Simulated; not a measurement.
# La started on a Hf site and an O vacancy in orthorhombic Pca2_1 HfO2, 95 atoms, charge −1

How does the host give way around this defect, and what happens to the levels at the gap? The levels of theory are PBEsol, HSE06 and r²SCAN.

Program: an electronic-structure code, PAW, plane waves. These are calculated values, not measurements.

1 further run of the same task is left out (set aside as unsound or not needed). Runs told in other sessions of the task aren't counted.

**1. The starting cell**

95 atoms (31 Hf, 1 La, 63 O); a = 10.457 Å, b = 10.035 Å, c = 10.083 Å, α = 90.00°, β = 90.00°, γ = 90.00°. All atoms were shaken off their sites by about 0.02 Å along each axis; atoms next to an added one may be pushed further to make room. Defect site 1: (0.516, 0.634, 0.624). Defect site 2: (0.434, 0.464, 0.555).

The runs, in order: (2) PBEsol relaxation at the single k point (¼, ¼, ¼), on 1 × NVIDIA GB200 with 8 threads of Arm Neoverse-V2; (3) HSE06 single point at the single k point (¼, ¼, ¼), on 1 × NVIDIA GB200 with 8 threads of Arm Neoverse-V2; (4) r²SCAN single point at the single k point (¼, ¼, ¼), on 1 × NVIDIA GB200 with 8 threads of Arm Neoverse-V2.

**2. Relaxation of the positions (PBEsol)**

Contents of in.yaml:

```yaml
crystal:
  lattice:
    - [10.456577, 0.000000, 0.000000]
    - [0.000000, 10.034553, 0.000000]
    - [0.000000, 0.000000, 10.083143]
  atoms:
    - { symbol: Hf, position: [0.015755, 0.131583, 0.124922] }
    - { symbol: Hf, position: [0.014198, 0.132906, 0.621516] }
    - { symbol: Hf, position: [0.017075, 0.634471, 0.122481] }
    - { symbol: Hf, position: [0.013702, 0.640189, 0.627853] }
    - { symbol: Hf, position: [0.515295, 0.132427, 0.122999] }
    - { symbol: Hf, position: [0.515301, 0.136067, 0.621622] }
    - { symbol: Hf, position: [0.514995, 0.630681, 0.125529] }
    - { symbol: Hf, position: [0.482992, 0.367702, 0.371901] }
    - { symbol: Hf, position: [0.482116, 0.367431, 0.872557] }
    - { symbol: Hf, position: [0.483900, 0.867468, 0.369253] }
    - { symbol: Hf, position: [0.485775, 0.866940, 0.875322] }
    - { symbol: Hf, position: [0.985192, 0.367535, 0.377595] }
    - { symbol: Hf, position: [0.984991, 0.363176, 0.873265] }
    - { symbol: Hf, position: [0.983445, 0.866886, 0.373527] }
    - { symbol: Hf, position: [0.982891, 0.867365, 0.874806] }
    - { symbol: Hf, position: [0.267470, 0.368157, 0.124246] }
    - { symbol: Hf, position: [0.269513, 0.365974, 0.627714] }
    - { symbol: Hf, position: [0.269676, 0.863096, 0.125249] }
    - { symbol: Hf, position: [0.264579, 0.867215, 0.623330] }
    - { symbol: Hf, position: [0.767904, 0.365851, 0.122649] }
    - { symbol: Hf, position: [0.763389, 0.365533, 0.621914] }
    - { symbol: Hf, position: [0.769097, 0.868847, 0.123771] }
    - { symbol: Hf, position: [0.765530, 0.863953, 0.621067] }
    - { symbol: Hf, position: [0.233118, 0.131902, 0.369391] }
    - { symbol: Hf, position: [0.230877, 0.137587, 0.872093] }
    - { symbol: Hf, position: [0.230751, 0.632106, 0.372586] }
    - { symbol: Hf, position: [0.231775, 0.633167, 0.872887] }
    - { symbol: Hf, position: [0.733929, 0.131226, 0.377246] }
    - { symbol: Hf, position: [0.735604, 0.132240, 0.871559] }
    - { symbol: Hf, position: [0.731000, 0.629569, 0.372528] }
    - { symbol: Hf, position: [0.737432, 0.633778, 0.871651] }
    - { symbol: La, position: [0.517994, 0.630819, 0.622116] }
    - { symbol: O, position: [0.185455, 0.037604, 0.054295] }
    - { symbol: O, position: [0.180238, 0.035658, 0.553375] }
    - { symbol: O, position: [0.181605, 0.534031, 0.052593] }
    - { symbol: O, position: [0.184437, 0.532787, 0.554939] }
    - { symbol: O, position: [0.683977, 0.038671, 0.051824] }
    - { symbol: O, position: [0.684160, 0.034305, 0.555065] }
    - { symbol: O, position: [0.682394, 0.535534, 0.056501] }
    - { symbol: O, position: [0.684992, 0.538157, 0.553496] }
    - { symbol: O, position: [0.316556, 0.461290, 0.303792] }
    - { symbol: O, position: [0.315791, 0.466928, 0.804303] }
    - { symbol: O, position: [0.314821, 0.964040, 0.305153] }
    - { symbol: O, position: [0.316217, 0.964772, 0.806296] }
    - { symbol: O, position: [0.816459, 0.463835, 0.303758] }
    - { symbol: O, position: [0.818590, 0.465647, 0.804289] }
    - { symbol: O, position: [0.815936, 0.962152, 0.305178] }
    - { symbol: O, position: [0.814663, 0.964705, 0.804861] }
    - { symbol: O, position: [0.436550, 0.465828, 0.056788] }
    - { symbol: O, position: [0.434432, 0.961243, 0.054224] }
    - { symbol: O, position: [0.435117, 0.962191, 0.553937] }
    - { symbol: O, position: [0.930073, 0.462478, 0.058475] }
    - { symbol: O, position: [0.934955, 0.466417, 0.553166] }
    - { symbol: O, position: [0.936053, 0.963836, 0.055113] }
    - { symbol: O, position: [0.933722, 0.965509, 0.557509] }
    - { symbol: O, position: [0.065872, 0.035676, 0.305007] }
    - { symbol: O, position: [0.064149, 0.033550, 0.805138] }
    - { symbol: O, position: [0.066731, 0.533059, 0.303460] }
    - { symbol: O, position: [0.062966, 0.536637, 0.805996] }
    - { symbol: O, position: [0.570333, 0.035669, 0.304115] }
    - { symbol: O, position: [0.565526, 0.036897, 0.805053] }
    - { symbol: O, position: [0.567651, 0.537626, 0.303278] }
    - { symbol: O, position: [0.566095, 0.537283, 0.805314] }
    - { symbol: O, position: [0.382053, 0.230578, 0.249929] }
    - { symbol: O, position: [0.383570, 0.229697, 0.750268] }
    - { symbol: O, position: [0.382962, 0.731358, 0.252842] }
    - { symbol: O, position: [0.380886, 0.733531, 0.747920] }
    - { symbol: O, position: [0.884552, 0.231478, 0.246867] }
    - { symbol: O, position: [0.887635, 0.230024, 0.744381] }
    - { symbol: O, position: [0.884458, 0.728054, 0.249905] }
    - { symbol: O, position: [0.882516, 0.727308, 0.750747] }
    - { symbol: O, position: [0.132101, 0.270446, 0.252316] }
    - { symbol: O, position: [0.132551, 0.267539, 0.751655] }
    - { symbol: O, position: [0.136079, 0.767362, 0.248603] }
    - { symbol: O, position: [0.131855, 0.769251, 0.750260] }
    - { symbol: O, position: [0.631747, 0.267728, 0.249423] }
    - { symbol: O, position: [0.631540, 0.271542, 0.751517] }
    - { symbol: O, position: [0.630449, 0.769543, 0.253501] }
    - { symbol: O, position: [0.636270, 0.768017, 0.751890] }
    - { symbol: O, position: [0.115500, 0.269676, 0.498408] }
    - { symbol: O, position: [0.118014, 0.272430, 0.000162] }
    - { symbol: O, position: [0.115850, 0.771726, 0.499701] }
    - { symbol: O, position: [0.113433, 0.770317, 0.998610] }
    - { symbol: O, position: [0.617760, 0.273034, 0.499647] }
    - { symbol: O, position: [0.614799, 0.271006, 0.001321] }
    - { symbol: O, position: [0.615476, 0.767614, 0.497620] }
    - { symbol: O, position: [0.617722, 0.770325, 0.998647] }
    - { symbol: O, position: [0.366727, 0.231923, 0.499730] }
    - { symbol: O, position: [0.365737, 0.232034, 0.003510] }
    - { symbol: O, position: [0.366280, 0.729543, 0.496924] }
    - { symbol: O, position: [0.367858, 0.728706, 0.998701] }
    - { symbol: O, position: [0.868745, 0.229745, 0.495919] }
    - { symbol: O, position: [0.869932, 0.229588, 0.999827] }
    - { symbol: O, position: [0.868572, 0.732430, 0.497736] }
    - { symbol: O, position: [0.868469, 0.730502, 0.995973] }
  symmetry: { detect: false }
kpoints:
  mp_grid: { grid: [1, 1, 1], shift: [0.25, 0.25, 0.25] }
hamiltonian:
  xc: pbesol
total_charge: -1
scf:
  occupations: { method: fermi_dirac, width: 0.01 }
relax:
  f_tol: 0.03
  max_steps: 80
  escape_saddle: false
  adjacent_minimum: "off"
output:
  forces: true
  eigenvalues: true
  populations: true
  charged_corrections: { epsilon: 28 }
```

Started as:

```console
dft run in.yaml --threads 8 --pin off --max-ram 118750MiB --runs-dir r --events-out ev --progress --plain --backend cuda --devices 0, --max-vram 170GiB
```

The log of this run was not kept. Its report gave:

```csv
item,value
plane waves,20751
k points,1
bands,718
electrons,1196
SCF iterations of the last step,6
free energy (eV),-525187.9809
E at zero smearing (eV),-525187.9809
Fermi energy (eV),18.514
largest force (eV/Å),0.021 on atom 32
monopole term (eV),0.072
```

Run time: 7.8 s. Hardware: 1 × NVIDIA GB200 with 8 threads of Arm Neoverse-V2, shared host; peak host memory 2.1 GiB.

Step by step:

```csv
accepted step,energy change (eV),largest force component (eV/Å),SCF cycles
1,0.000,4.645,8
2,-2.794,0.615,7
3,-3.032,0.724,7
4,-3.150,0.632,6
5,-3.202,0.104,5
6,-3.205,0.039,7
7,-3.206,0.021,6
```

Largest shifts, less the median shift:

```csv
atom,shift (Å),dx,dy,dz
O63,0.266,0.067,-0.058,0.251
La32,0.256,-0.186,-0.176,0.000
O90,0.189,-0.109,0.149,-0.045
O40,0.157,0.111,-0.096,-0.056
O42,0.156,0.091,0.054,-0.114
O67,0.148,-0.087,0.078,0.091
O86,0.136,0.088,0.098,-0.034
O62,0.135,-0.071,0.005,0.115
```

Distances from the placed atom La32:

```csv
atom,before (Å),after (Å),own shift (Å)
O67,2.174,2.298,0.148
O40,2.096,2.335,0.156
O63,2.132,2.376,0.263
O90,2.256,2.392,0.192
O86,2.121,2.459,0.137
O79,2.267,2.520,0.054
O42,3.248,2.889,0.157
O62,3.388,3.253,0.134
```

At the single k point (¼, ¼, ¼) the filled levels end at 17.980 eV and the empty ones begin at 19.048 eV, a spacing of 1.07 eV. This point lies off Γ, so the spacing can exceed the gap by much.

**3. HSE06 single point**

Contents of in.yaml:

```yaml
crystal:
  lattice:
    - [10.456577, 0.000000, 0.000000]
    - [0.000000, 10.034553, 0.000000]
    - [0.000000, 0.000000, 10.083143]
  atoms:
    - { symbol: Hf, position: [0.015889, 0.133271, 0.122667] }
    - { symbol: Hf, position: [0.015167, 0.132993, 0.622162] }
    - { symbol: Hf, position: [0.017334, 0.634313, 0.122944] }
    - { symbol: Hf, position: [0.016533, 0.633367, 0.623790] }
    - { symbol: Hf, position: [0.517465, 0.133648, 0.122954] }
    - { symbol: Hf, position: [0.516455, 0.137294, 0.623348] }
    - { symbol: Hf, position: [0.516473, 0.632993, 0.124038] }
    - { symbol: Hf, position: [0.480437, 0.362335, 0.371274] }
    - { symbol: Hf, position: [0.482830, 0.362330, 0.873864] }
    - { symbol: Hf, position: [0.483963, 0.866510, 0.375086] }
    - { symbol: Hf, position: [0.484469, 0.867481, 0.873638] }
    - { symbol: Hf, position: [0.983791, 0.365890, 0.372453] }
    - { symbol: Hf, position: [0.983615, 0.366492, 0.872464] }
    - { symbol: Hf, position: [0.982611, 0.865088, 0.374106] }
    - { symbol: Hf, position: [0.982417, 0.866253, 0.872245] }
    - { symbol: Hf, position: [0.266091, 0.365839, 0.123102] }
    - { symbol: Hf, position: [0.266108, 0.361714, 0.619691] }
    - { symbol: Hf, position: [0.267746, 0.866259, 0.123487] }
    - { symbol: Hf, position: [0.263757, 0.870721, 0.625163] }
    - { symbol: Hf, position: [0.767907, 0.366014, 0.124247] }
    - { symbol: Hf, position: [0.769264, 0.364255, 0.622763] }
    - { symbol: Hf, position: [0.765929, 0.865433, 0.123860] }
    - { symbol: Hf, position: [0.762982, 0.863185, 0.622536] }
    - { symbol: Hf, position: [0.232328, 0.132946, 0.370127] }
    - { symbol: Hf, position: [0.231871, 0.134898, 0.873266] }
    - { symbol: Hf, position: [0.233590, 0.633922, 0.372122] }
    - { symbol: Hf, position: [0.233942, 0.636471, 0.872446] }
    - { symbol: Hf, position: [0.732823, 0.133088, 0.373721] }
    - { symbol: Hf, position: [0.734122, 0.133248, 0.873032] }
    - { symbol: Hf, position: [0.733029, 0.634126, 0.372532] }
    - { symbol: Hf, position: [0.734101, 0.634683, 0.876397] }
    - { symbol: La, position: [0.500076, 0.613375, 0.621907] }
    - { symbol: O, position: [0.183588, 0.036105, 0.055102] }
    - { symbol: O, position: [0.181864, 0.036791, 0.552198] }
    - { symbol: O, position: [0.185380, 0.536274, 0.054464] }
    - { symbol: O, position: [0.194207, 0.537872, 0.556170] }
    - { symbol: O, position: [0.684735, 0.035727, 0.054878] }
    - { symbol: O, position: [0.684738, 0.038228, 0.557509] }
    - { symbol: O, position: [0.688597, 0.539776, 0.067133] }
    - { symbol: O, position: [0.695423, 0.528758, 0.547713] }
    - { symbol: O, position: [0.313866, 0.461211, 0.305557] }
    - { symbol: O, position: [0.324348, 0.472396, 0.792740] }
    - { symbol: O, position: [0.316020, 0.964841, 0.302103] }
    - { symbol: O, position: [0.316220, 0.969582, 0.805843] }
    - { symbol: O, position: [0.817428, 0.462937, 0.304835] }
    - { symbol: O, position: [0.818587, 0.464769, 0.803816] }
    - { symbol: O, position: [0.814466, 0.962822, 0.305310] }
    - { symbol: O, position: [0.816225, 0.964129, 0.805839] }
    - { symbol: O, position: [0.434086, 0.461105, 0.057961] }
    - { symbol: O, position: [0.434637, 0.964269, 0.054946] }
    - { symbol: O, position: [0.434137, 0.967288, 0.556374] }
    - { symbol: O, position: [0.935716, 0.464198, 0.054038] }
    - { symbol: O, position: [0.942065, 0.459918, 0.556682] }
    - { symbol: O, position: [0.933928, 0.963977, 0.054544] }
    - { symbol: O, position: [0.932596, 0.963314, 0.554571] }
    - { symbol: O, position: [0.064205, 0.035126, 0.303962] }
    - { symbol: O, position: [0.065933, 0.034983, 0.802766] }
    - { symbol: O, position: [0.065567, 0.536191, 0.304625] }
    - { symbol: O, position: [0.069180, 0.535324, 0.804993] }
    - { symbol: O, position: [0.565117, 0.036965, 0.304745] }
    - { symbol: O, position: [0.565369, 0.038745, 0.806251] }
    - { symbol: O, position: [0.560643, 0.538304, 0.314429] }
    - { symbol: O, position: [0.572298, 0.531612, 0.829991] }
    - { symbol: O, position: [0.380558, 0.226816, 0.245987] }
    - { symbol: O, position: [0.378757, 0.227781, 0.748465] }
    - { symbol: O, position: [0.383145, 0.728735, 0.249094] }
    - { symbol: O, position: [0.372413, 0.741423, 0.756706] }
    - { symbol: O, position: [0.882857, 0.228488, 0.248912] }
    - { symbol: O, position: [0.883362, 0.228163, 0.749444] }
    - { symbol: O, position: [0.883137, 0.729675, 0.248749] }
    - { symbol: O, position: [0.883008, 0.728673, 0.748575] }
    - { symbol: O, position: [0.131607, 0.270231, 0.248450] }
    - { symbol: O, position: [0.131609, 0.270347, 0.749267] }
    - { symbol: O, position: [0.132832, 0.770811, 0.248429] }
    - { symbol: O, position: [0.129363, 0.771417, 0.748488] }
    - { symbol: O, position: [0.633976, 0.269138, 0.247740] }
    - { symbol: O, position: [0.633577, 0.271202, 0.749015] }
    - { symbol: O, position: [0.631427, 0.769874, 0.247394] }
    - { symbol: O, position: [0.635447, 0.772466, 0.754831] }
    - { symbol: O, position: [0.117075, 0.268952, 0.497627] }
    - { symbol: O, position: [0.117060, 0.271240, 0.999531] }
    - { symbol: O, position: [0.113102, 0.768015, 0.499240] }
    - { symbol: O, position: [0.118063, 0.770877, 0.998369] }
    - { symbol: O, position: [0.617588, 0.269111, 0.497048] }
    - { symbol: O, position: [0.618423, 0.270367, 0.999189] }
    - { symbol: O, position: [0.623680, 0.777559, 0.493975] }
    - { symbol: O, position: [0.617504, 0.770823, 0.001091] }
    - { symbol: O, position: [0.365706, 0.227566, 0.495180] }
    - { symbol: O, position: [0.366831, 0.229606, 0.997975] }
    - { symbol: O, position: [0.355708, 0.744474, 0.492225] }
    - { symbol: O, position: [0.368934, 0.728317, 0.001474] }
    - { symbol: O, position: [0.868058, 0.228849, 0.498077] }
    - { symbol: O, position: [0.868070, 0.229718, 0.998601] }
    - { symbol: O, position: [0.867860, 0.727001, 0.499314] }
    - { symbol: O, position: [0.868852, 0.730231, 0.999912] }
  symmetry: { detect: false }
kpoints:
  mp_grid: { grid: [1, 1, 1], shift: [0.25, 0.25, 0.25] }
hamiltonian:
  xc: hse06
total_charge: -1
scf:
  occupations: { method: fermi_dirac, width: 0.01 }
output:
  forces: true
  eigenvalues: true
  populations: true
  charged_corrections: { epsilon: 28 }
  eigenstates: { kpoints: [[0.25, 0.25, 0.25]], e_range: [-6.0, 6.0], localisation: true }
```

Started as:

```console
dft run in.yaml --threads 8 --pin off --max-ram 118750MiB --runs-dir r --events-out ev --progress --plain --backend cuda --devices 0, --max-vram 170GiB
```

Only the run's report was kept, not its log:

```csv
item,value
plane waves,20751
k points,1
bands,718
electrons,1196
SCF iterations,24
outer exchange loops,3
free energy (eV),-529520.4618
E at zero smearing (eV),-529520.4618
Fermi energy (eV),18.802
largest force (eV/Å),0.324 on atom 8
monopole term (eV),0.072
```

It took 51 s on 1 × NVIDIA GB200 with 8 threads of Arm Neoverse-V2, shared host; peak host memory 5 GiB.

At the single k point (¼, ¼, ¼) the filled levels end at 17.829 eV and the empty ones begin at 19.775 eV, a spacing of 1.95 eV. This point lies off Γ, so the spacing can exceed the gap by much.

Frontier states and how far they spread:

```csv
level (eV),spin,filling,atoms sharing it,main element,its share,largest atom
0.00,both,2.00,7.6,Hf,0.50,Hf8 (0.23)
1.95,both,0.00,20.4,Hf,0.49,Hf9 (0.12)
2.25,both,0.00,46.5,Hf,0.60,–
2.30,both,0.00,46.4,Hf,0.60,–
2.41,both,0.00,49.3,Hf,0.60,–
2.43,both,0.00,41.9,Hf,0.61,–
2.48,both,0.00,52.4,Hf,0.62,–
2.54,both,0.00,54.1,Hf,0.60,–
```

On these atoms HSE06 leaves forces up to 0.32 eV/Å (on Hf8), as they were relaxed at another level of theory (and may have been on other k points).

**4. r²SCAN single point**

Changes to in.yaml since step 3:

```diff
@@ -105,3 +105,3 @@
 hamiltonian:
-  xc: hse06
+  xc: r2scan
 total_charge: -1
```

Started as:

```console
dft run in.yaml --threads 8 --pin off --max-ram 118750MiB --runs-dir r --events-out ev --progress --plain --backend cuda --devices 0, --max-vram 170GiB
```

From the report of the run (the log itself wasn't saved):

```csv
item,value
plane waves,26847
k points,1
bands,718
electrons,1196
SCF iterations,11
free energy (eV),-529984.4870
E at zero smearing (eV),-529984.4870
Fermi energy (eV),18.730
largest force (eV/Å),0.286 on atom 32
monopole term (eV),0.072
```

Run time: 5 s. Hardware: 1 × NVIDIA GB200 with 8 threads of Arm Neoverse-V2, shared host; peak host memory 3.7 GiB.

At the single k point (¼, ¼, ¼) the filled levels end at 18.052 eV and the empty ones begin at 19.407 eV, a spacing of 1.36 eV. This point lies off Γ, so the spacing can exceed the gap by much.

Frontier states and how far they spread:

```csv
level (eV),spin,filling,atoms sharing it,main element,its share,largest atom
0.00,both,2.00,7.7,Hf,0.51,Hf8 (0.23)
1.36,both,0.00,20.2,Hf,0.51,Hf9 (0.11)
1.60,both,0.00,45.1,Hf,0.62,–
1.65,both,0.00,43.9,Hf,0.61,–
1.74,both,0.00,47.5,Hf,0.62,–
1.77,both,0.00,44.3,Hf,0.63,–
1.81,both,0.00,51.0,Hf,0.62,–
1.87,both,0.00,52.1,Hf,0.62,–
```

On these atoms r²SCAN leaves forces up to 0.29 eV/Å (on La32), as they were relaxed at another level of theory (and may have been on other k points).

**5. Summary of results**

| level | time | top filled to lowest empty (eV) |
| --- | --- | --- |
| PBEsol, relaxation | 7.8 s (GPU) | 1.07 |
| HSE06 | 51 s (GPU) | 1.95 |
| r²SCAN | 5 s (GPU) | 1.36 |

```
     quantity                             value
   relaxation  7 recorded steps, 3.21 eV gained
largest shift                      0.27 Å (O63)
```

The relaxation lowers the energy by 3.21 eV; the largest shift is 0.27 Å (O63). Part of this undoes the random shake of the start. At the same k points, PBEsol gives a spacing 0.88 eV smaller and r²SCAN gives a spacing 0.59 eV smaller than the 1.95 eV of HSE06. In a defect cell this spacing can involve defect levels, so it need not be the gap. Exact exchange costs time: HSE06 ran about 10 times as long as r²SCAN on the same kind of device.
